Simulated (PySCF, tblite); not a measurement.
**C₄H₉BrO₂Si: geometry, infrared bands and NMR shifts**

Wanted: the infrared bands and NMR shifts of C₄H₉BrO₂Si (`CCOC[Si@H](Br)C=O`), by calculation.

Computed with tblite 0.8.0 and PySCF 2.14.0, with density-fitted response routines of our own, on a single molecule in the gas phase. Atoms are numbered from 0 throughout.

### 1 The starting structure

17 atoms, charge 0, multiplicity 1; geometry from: force field or distance geometry start.

Bonds of the start (Å): C0–C1 1.51, C1–O2 1.38, O2–C3 1.37, C3–Si4 1.86, Si4–Br5 2.25, Si4–C6 1.86, C6–O7 1.22, C0–H8 1.13, C0–H9 1.11, C0–H10 1.10, C1–H11 1.14, C1–H12 1.11, C3–H13 1.11, C3–H14 1.14, Si4–H15 1.47, C6–H16 1.11.

### 2 Geometry optimisation with GFN2-xTB

The job: settings as JSON, then the geometry in Å.

```
{"job": {"kind": "relax", "xc": "GFN2-xTB", "basis": "xTB"}, "charge": 0, "multiplicity": 1}
C      2.690700     0.851300    -0.530100
C      1.692500    -0.047100     0.151000
O      0.423300     0.046600    -0.373300
C     -0.398900    -0.806000     0.314700
Si    -2.167100    -0.807400    -0.261100
Br    -2.337000    -0.744300    -2.503100
C     -2.910700     0.740800     0.452500
O     -2.955300     1.787900    -0.166700
H      2.196900     1.506600    -1.300600
H      3.102100     1.531700     0.243200
H      3.499300     0.263600    -0.991000
H      1.584700     0.333700     1.216400
H      2.084100    -1.088000     0.188600
H      0.045900    -1.823900     0.333700
H     -0.424100    -0.442200     1.391800
H     -2.822200    -1.979300     0.341600
H     -3.311200     0.688100     1.482500
```

On the command line:

```console
> OMP_NUM_THREADS=1 python probes_run.py task.json out
```

This one command runs all jobs of the session in turn.

What it wrote:

```text
step      E/eV     max force
  0    -736.46509    1.866
  1    -736.62510    2.047
  2    -736.67424    1.123
  3    -736.70645    0.508
  4    -736.73192    0.385
  5    -736.74902    0.384
  6    -736.76598    0.336
  7    -736.77697    0.310
  8    -736.78723    0.309
  9    -736.79726    0.317
 10    -736.80680    0.269
 11    -736.81483    0.214
 12    -736.82282    0.220
 13    -736.83180    0.253
 14    -736.84065    0.219
 15    -736.84679    0.140
 16    -736.85059    0.128
 17    -736.85415    0.186
 18    -736.85850    0.218
 19    -736.86304    0.186
 20    -736.86727    0.173
 21    -736.87163    0.164
 22    -736.87710    0.241
 23    -736.88360    0.282
 24    -736.88902    0.194
 25    -736.89244    0.135
 26    -736.89495    0.126
 27    -736.89757    0.156
 28    -736.90035    0.160
 29    -736.90280    0.111
 30    -736.90491    0.125
 31    -736.90721    0.127
 32    -736.91009    0.175
 33    -736.91315    0.148
 34    -736.91564    0.100
 35    -736.91772    0.126
 36    -736.91977    0.133
 37    -736.92163    0.118
 38    -736.92340    0.096
 39    -736.92514    0.092
 40    -736.92669    0.097
 41    -736.92825    0.105
 42    -736.92971    0.071
 43    -736.93073    0.119
 44    -736.93137    0.061
 45    -736.93193    0.057
 46    -736.93294    0.104
 47    -736.93404    0.138
 48    -736.93603    0.157
 49    -736.93809    0.132
 50    -736.94035    0.113
 51    -736.94281    0.103
 52    -736.94582    0.157
 53    -736.94935    0.168
 54    -736.95250    0.140
 55    -736.95498    0.100
 56    -736.95386    0.328
 57    -736.95911    0.171
 58    -736.96109    0.126
 59    -736.96830    0.157
 60    -736.97083    0.151
 61    -736.97758    0.172
 62    -736.98125    0.170
 63    -736.97719    0.408
 64    -736.98622    0.132
 65    -736.98840    0.110
 66    -736.99288    0.163
 67    -736.99477    0.116
 68    -736.99628    0.129
 69    -736.99996    0.188
 70    -737.00191    0.132
 71    -737.00475    0.135
 72    -737.00812    0.116
 73    -737.00946    0.092
 74    -737.01062    0.103
 75    -737.01189    0.094
 76    -737.01442    0.105
 77    -737.01520    0.072
 78    -737.01596    0.065
 79    -737.01665    0.062
 80    -737.01739    0.062
 81    -737.01794    0.058
 82    -737.01836    0.050
 83    -737.01874    0.042
 84    -737.01915    0.044
 85    -737.01958    0.063
 86    -737.01999    0.072
 87    -737.02038    0.052
 88    -737.02079    0.044
 89    -737.02126    0.056
 90    -737.02182    0.060
 91    -737.02258    0.080
 92    -737.02365    0.082
 93    -737.02522    0.080
 94    -737.02682    0.082
 95    -737.02800    0.082
 96    -737.02870    0.090
 97    -737.02934    0.076
 98    -737.03003    0.069
 99    -737.03074    0.064
100    -737.03127    0.050
101    -737.03161    0.044
102    -737.03191    0.046
103    -737.03231    0.050
104    -737.03283    0.071
105    -737.03332    0.052
106    -737.03361    0.045
107    -737.03375    0.038
108    -737.03386    0.032
109    -737.03403    0.039
110    -737.03427    0.046
111    -737.03454    0.048
112    -737.03486    0.072
113    -737.03531    0.082
114    -737.03604    0.082
115    -737.03708    0.099
116    -737.03821    0.092
117    -737.03912    0.075
118    -737.03977    0.065
119    -737.04022    0.100
120    -737.04108    0.084
121    -737.04229    0.056
122    -737.04315    0.064
123    -737.04349    0.068
124    -737.04391    0.066
125    -737.04436    0.066
126    -737.04480    0.062
127    -737.04517    0.064
128    -737.04547    0.065
129    -737.04589    0.046
130    -737.04623    0.046
131    -737.04695    0.070
132    -737.04723    0.052
133    -737.04765    0.045
134    -737.04807    0.051
135    -737.04862    0.070
136    -737.04928    0.065
137    -737.04990    0.054
138    -737.05050    0.050
139    -737.05103    0.080
140    -737.05170    0.083
141    -737.05241    0.110
142    -737.05327    0.083
143    -737.05377    0.092
144    -737.05427    0.051
145    -737.05456    0.038
146    -737.05475    0.032
147    -737.05482    0.024
148    -737.05490    0.034
149    -737.05499    0.027
150    -737.05514    0.032
151    -737.05533    0.051
152    -737.05564    0.059
153    -737.05600    0.154
154    -737.05684    0.206
155    -737.05729    0.280
156    -737.05728    0.548
157    -737.06065    0.080
158    -737.06115    0.433
159    -737.06272    0.099
160    -737.06391    0.072
161    -737.06209    0.625
162    -737.06579    0.060
163    -737.06664    0.051
164    -737.06417    0.701
165    -737.06796    0.072
166    -737.06867    0.098
167    -737.06581    0.859
168    -737.07079    0.076
169    -737.07188    0.102
170    -737.06234    1.241
171    -737.07439    0.061
172    -737.07596    0.065
173    -737.06294    1.595
174    -737.07901    0.064
175    -737.08118    0.071
176    -737.06787    1.645
177    -737.08463    0.068
178    -737.08686    0.118
179    -737.07564    1.520
180    -737.09005    0.115
181    -737.09180    0.164
182    -737.08954    0.946
183    -737.09468    0.187
184    -737.09580    0.217
185    -737.09730    0.479
186    -737.09866    0.229
187    -737.09963    0.131
188    -737.10088    0.091
189    -737.10134    0.126
190    -737.10181    0.105
191    -737.10243    0.125
192    -737.10314    0.084
193    -737.10375    0.136
194    -737.10438    0.056
195    -737.10465    0.189
196    -737.10538    0.048
197    -737.10575    0.044
198    -737.10655    0.052
199    -737.10695    0.099
200    -737.10751    0.123
201    -737.10818    0.093
202    -737.10898    0.089
203    -737.10972    0.096
204    -737.11022    0.175
205    -737.11065    0.167
206    -737.11171    0.091
207    -737.11267    0.117
208    -737.11409    0.149
209    -737.11563    0.119
210    -737.11713    0.091
211    -737.11786    0.131
212    -737.11651    0.385
213    -737.11851    0.039
214    -737.11871    0.040
215    -737.11907    0.073
216    -737.11922    0.049
217    -737.11954    0.029
218    -737.11970    0.032
219    -737.12000    0.035
220    -737.12026    0.048
221    -737.12063    0.048
222    -737.12103    0.056
223    -737.12150    0.060
224    -737.12203    0.069
225    -737.12274    0.070
226    -737.12355    0.081
227    -737.12432    0.090
228    -737.12500    0.109
229    -737.12548    0.051
230    -737.12585    0.054
231    -737.12621    0.049
232    -737.12660    0.047
233    -737.12699    0.032
234    -737.12717    0.030
235    -737.12736    0.025
236    -737.12746    0.016
237    -737.12752    0.041
238    -737.12758    0.027
239    -737.12763    0.040
240    -737.12768    0.039
241    -737.12771    0.040
242    -737.12774    0.036
243    -737.12777    0.037
244    -737.12781    0.032
245    -737.12785    0.032
246    -737.12790    0.026
247    -737.12796    0.027
248    -737.12801    0.016
249    -737.12806    0.029
250    -737.12810    0.014
251    -737.12813    0.017
252    -737.12816    0.021
253    -737.12819    0.018
254    -737.12822    0.015
255    -737.12824    0.010
256    -737.12826    0.011
257    -737.12828    0.014
258    -737.12829    0.008
```

Along the way: (not every step is listed)

```
step  energy from step 0 (eV)  largest force (eV/Å)
   0                   0.0000                1.8659
   1                  -0.1600                2.0472
   2                  -0.2092                1.1230
   3                  -0.2414                0.5082
   4                  -0.2668                0.3849
   5                  -0.2839                0.3840
   6                  -0.3009                0.3357
   7                  -0.3119                0.3101
   8                  -0.3221                0.3091
  32                  -0.4450                0.1754
  56                  -0.4888                0.3279
  80                  -0.5523                0.0620
 104                  -0.5677                0.0706
 128                  -0.5804                0.0645
 152                  -0.5906                0.0594
 176                  -0.6028                1.6453
 200                  -0.6424                0.1232
 224                  -0.6569                0.0687
 248                  -0.6629                0.0155
 253                  -0.6631                0.0181
 254                  -0.6631                0.0153
 255                  -0.6631                0.0104
 256                  -0.6632                0.0106
 257                  -0.6632                0.0136
 258                  -0.6632                0.0083
```

Distances of close pairs at the start and the end, largest changes first:

```
   bond  before (Å)  after (Å)  change (Å)
 Si4–C6       1.860      1.918      +0.058
 C3–Si4       1.860      1.902      +0.042
  O2–C3       1.370      1.411      +0.041
  C0–H8       1.126      1.087      -0.039
Si4–Br5       2.249      2.211      -0.039
 C3–H14       1.137      1.099      -0.038
  C1–O2       1.376      1.412      +0.036
 C1–H11       1.137      1.101      -0.035
```

The final coordinates are the input of the step that follows.

### 3 Vibrational analysis with GFN2-xTB

The job: settings as JSON, then the geometry in Å.

```
{"job": {"kind": "ir", "xc": "GFN2-xTB", "basis": "xTB"}, "charge": 0, "multiplicity": 1}
C      2.389163     1.095327    -0.275017
C      1.689304    -0.069759     0.402162
O      0.324589    -0.048826     0.039933
C     -0.432773    -1.118099     0.562849
Si    -2.117144    -0.872173    -0.285450
Br    -1.840725    -1.257234    -2.444770
C     -2.572151     0.987491    -0.169313
O     -3.370009     1.426515     0.615468
H      1.951091     2.034675     0.051858
H      3.445851     1.086559    -0.023514
H      2.276314     1.015033    -1.352939
H      1.780409     0.002418     1.497348
H      2.136674    -1.024466     0.084830
H      0.026878    -2.083598     0.306810
H     -0.486033    -1.066262     1.659062
H     -3.159288    -1.768255     0.190829
H     -2.049149     1.672683    -0.870056
```

What it wrote:

```text
mode    cm-1     km/mol
  1      23.1      0.17
  2      34.4      8.07
  3      54.7      1.20
  4      74.6      5.26
  5     105.0      5.45
  6     115.0      9.97
  7     164.2      3.22
  8     182.5     19.20
  9     211.2      1.26
 10     284.2     11.40
 11     343.6     32.00
 12     408.1      1.16
 13     448.0     19.72
 14     609.9    151.60
 15     631.6    150.10
 16     678.9     17.53
 17     751.5      6.23
 18     798.9    147.23
 19     812.0     96.55
 20     843.1     18.58
 21     916.4      6.67
 22    1058.5     17.25
 23    1103.0     41.58
 24    1135.7     67.78
 25    1150.3      2.61
 26    1184.1     34.58
 27    1254.2      3.19
 28    1273.6      8.90
 29    1348.5     28.38
 30    1349.3      3.02
 31    1403.0     13.96
 32    1474.5      4.10
 33    1486.0      8.27
 34    1492.3      2.30
 35    1496.0      0.52
 36    1753.0    155.25
 37    2335.5    228.02
 38    2710.7     71.58
 39    2846.4    115.12
 40    2847.8     13.56
 41    2878.1     28.18
 42    2884.0     64.83
 43    3047.4     21.29
 44    3048.8     16.04
 45    3051.6     28.94
```

The strongest bands and the atoms that carry them (share of the mass-weighted mode):

```
cm⁻¹  km/mol                                 atoms
 610   151.6                    H15 75 %, Si4 13 %
 632   150.1                              H15 89 %
 799   147.2  Si4 27 %, C3 25 %, H16 16 %, C6 12 %
 812    96.5           H13 27 %, H14 27 %, C3 17 %
1753   155.2                      C6 58 %, O7 42 %
2336   228.0                              H15 97 %
2711    71.6                              H16 94 %
2846   115.1          H13 42 %, H14 31 %, H11 10 %
```

### 4 Shielding tensors: PBE0/pcSseg-1

Same as in step 3 but for these lines:

```diff
@@ -1,2 +1,2 @@
-{"job": {"kind": "ir", "xc": "GFN2-xTB", "basis": "xTB"}, "charge": 0, "multiplicity": 1}
+{"job": {"kind": "nmr", "xc": "PBE0", "basis": "pcSseg-1"}, "charge": 0, "multiplicity": 1}
 C      2.389163     1.095327    -0.275017
```

Level: GIAO PBE0/pcSseg-1 NMR shielding, non-relativistic, gas phase.

What it wrote:

```text
coarse grid: 67072 points
cycle   1  E = -3170.6959803907  dE = -2.857e-01  |g| = 1.111e+00  |ddm| = 3.763e+00
cycle   2  E = -3170.2472546797  dE =  4.487e-01  |g| = 1.777e+00  |ddm| = 2.019e+00
cycle   3  E = -3170.8354830346  dE = -5.882e-01  |g| = 3.807e-01  |ddm| = 1.605e+00
cycle   4  E = -3170.8584433409  dE = -2.296e-02  |g| = 1.420e-01  |ddm| = 2.853e-01
cycle   5  E = -3170.8617841189  dE = -3.341e-03  |g| = 4.073e-02  |ddm| = 1.265e-01
cycle   6  E = -3170.8620385447  dE = -2.544e-04  |g| = 9.251e-03  |ddm| = 3.150e-02
cycle   7  E = -3170.8620563670  dE = -1.782e-05  |g| = 2.228e-03  |ddm| = 8.031e-03
cycle   8  E = -3170.8620573899  dE = -1.023e-06  |g| = 4.792e-04  |ddm| = 1.863e-03
final grid: 140600 points
cycle   9  E = -3170.8621096723  dE =  6.089e-08  |g| = 8.573e-04  |ddm| = 1.353e-03
cycle  10  E = -3170.8621092238  dE =  4.485e-07  |g| = 1.782e-03  |ddm| = 1.447e-03
cycle  11  E = -3170.8621098048  dE = -5.810e-07  |g| = 8.256e-05  |ddm| = 1.003e-03
cycle  12  E = -3170.8621098059  dE = -1.082e-09  |g| = 8.903e-06  |ddm| = 7.258e-05
cycle  13  E = -3170.8621098059  dE = -2.638e-11  |g| = 4.604e-06  |ddm| = 1.305e-05
converged SCF energy = -3170.8621098059

GIAO shielding tensors (ppm)
atom      isotropic    diamagn.    paramagn.     s11        s22        s33       span
  0 C      168.932     247.585     -78.654    152.815    168.232    185.749     32.934
  1 C      111.150     245.542    -134.392     74.098     92.779    166.573     92.475
  2 O      307.552     403.279     -95.727    276.189    315.915    330.553     54.364
  3 C      117.797     252.169    -134.372     88.383     97.976    167.032     78.649
  4 Si     374.561     878.213    -503.652    305.727    377.883    440.073    134.346
  5 Br    2763.751    3125.462    -361.712   2634.712   2745.685   2910.854    276.142
  6 C      -53.908     254.146    -308.055   -151.189    -92.204     81.668    232.857
  7 O     -582.075     395.867    -977.942  -1607.480   -538.908    400.162   2007.642
  8 H       30.264      30.742      -0.479     26.509     28.478     35.803      9.294
  9 H       30.694      27.694       3.000     26.626     27.548     37.908     11.283
 10 H       30.104      30.615      -0.511     25.838     29.464     35.010      9.172
 11 H       28.127      31.313      -3.186     23.948     27.349     33.083      9.135
 12 H       28.215      31.258      -3.043     24.532     27.590     32.523      7.991
 13 H       28.144      31.349      -3.205     24.472     27.594     32.365      7.893
 14 H       27.931      31.525      -3.594     24.482     26.378     32.934      8.452
 15 H       26.806      26.465       0.341     21.919     24.976     33.522     11.602
 16 H       19.864      30.567     -10.702     13.765     20.890     24.938     11.173
```

It took 48 s on 1 thread of Arm Neoverse V1, shared host; peak memory 1 GiB.

Shifts follow as δ = σ(reference) − σ, with reference shieldings (ppm) from runs at the same level and on the same kind of geometry: 1H TMS 31.72, 13C TMS 186.9, 29Si TMS 349.2, 17O H2O 336.1, 79Br HBr 2622. The references are single molecules in the gas phase, so shifts against H2O, NH3, PH3, H3PO4 or CFCl3 are not on the usual liquid scales and can be off by tens of ppm. Atoms listed in one row are averaged.

```
      atoms                                environment  σ (ppm)  δ (ppm)  δ scaled to CDCl3
         C6                            carbonyl carbon    -53.9    240.8              233.1
         C1                        sp3 CH2 bonded to O    111.1     75.8               72.0
         C3                 sp3 CH2 bonded to O and Si    117.8     69.1               65.6
         C0                              methyl carbon    168.9     18.0               15.6
        H16              hydrogen on a carbonyl carbon    19.86    11.85              11.28
        H15    hydrogen on a silicon bonded to 2 C, Br    26.81     4.91                  –
        H14  hydrogen on an sp3 CH2 bonded to O and Si    27.93     3.79               3.67
        H11         hydrogen on an sp3 CH2 bonded to O    28.13     3.59               3.49
        H13  hydrogen on an sp3 CH2 bonded to O and Si    28.14     3.57               3.47
        H12         hydrogen on an sp3 CH2 bonded to O    28.21     3.50               3.41
H8, H9, H10                hydrogen on a methyl carbon    30.35     1.36               1.39
         O7                            carbonyl oxygen   -582.1    918.2                  –
         O2                               ether oxygen    307.6     28.5                  –
        Si4               silicon bonded to 2 C, Br, H    374.6    -25.4                  –
        Br5                       bromine bonded to Si     2764     -142                  –
```

The scaled column applies a straight-line fit of computed shieldings to shifts measured in CDCl3, with any fitted terms for Cl, Br or S neighbours (root-mean-square error 0.16 ppm for H, 1.9 ppm for C).

The run also stored atomic charges by several schemes (e):

```
atoms  Mulliken    IAO  Hirshfeld  ESP fit
   C0     -0.28  -0.42      -0.12    -0.30
   C1      0.02  -0.04       0.01     0.26
   O2     -0.54  -0.40      -0.13    -0.38
   C3     -0.25  -0.33      -0.09     0.15
  Si4      0.89   0.83       0.35     0.07
  Br5     -0.38  -0.26      -0.11    -0.14
   C6     -0.02   0.01       0.05     0.45
   O7     -0.33  -0.35      -0.21    -0.41
```

Mayer bond orders: C0–C1 1.07, C1–O2 0.90, O2–C3 0.89, C3–Si4 0.89, Si4–Br5 0.92, Si4–C6 0.86, C6–O7 1.95.

### 5 Summary of results

| quantity | value |
| --- | --- |
| strongest single infrared mode (GFN2-xTB) | 2336 cm⁻¹, 228 km/mol |
| zero-point energy (GFN2-xTB) | 77.3 kcal/mol |
| 13C shifts against TMS (PBE0/pcSseg-1) | 240.8, 75.8, 69.1, 18.0 ppm |
| 1H shifts against TMS (PBE0/pcSseg-1, means over atoms taken as alike) | 11.85, 4.91, 3.79, 3.59, 3.57, 3.50, 1.36 ppm |
| 17O shifts against H2O (PBE0/pcSseg-1) | 918.2, 28.5 ppm |
| 29Si shifts against TMS (PBE0/pcSseg-1) | -25.4 ppm |
| 79Br shifts against HBr (PBE0/pcSseg-1) | -142 ppm |

What this shows: Relaxing lowered the energy by 0.663 eV in 258 steps; the close pair that moved most is Si4–C6, from 1.860 to 1.918 Å. All 45 modes are real, so the xTB geometry is a minimum. The strongest single mode, at 2336 cm⁻¹, moves mainly H15. GFN2-xTB is a fitted tight-binding method: band positions and strengths are rough. Its intensities can rank the bands wrongly. At PBE0/pcSseg-1: The largest span, 2008 ppm, is at O7, where the paramagnetic term is -978 ppm. Spin-orbit coupling is left out, which matters for shieldings and couplings at and beside the heavy atoms.
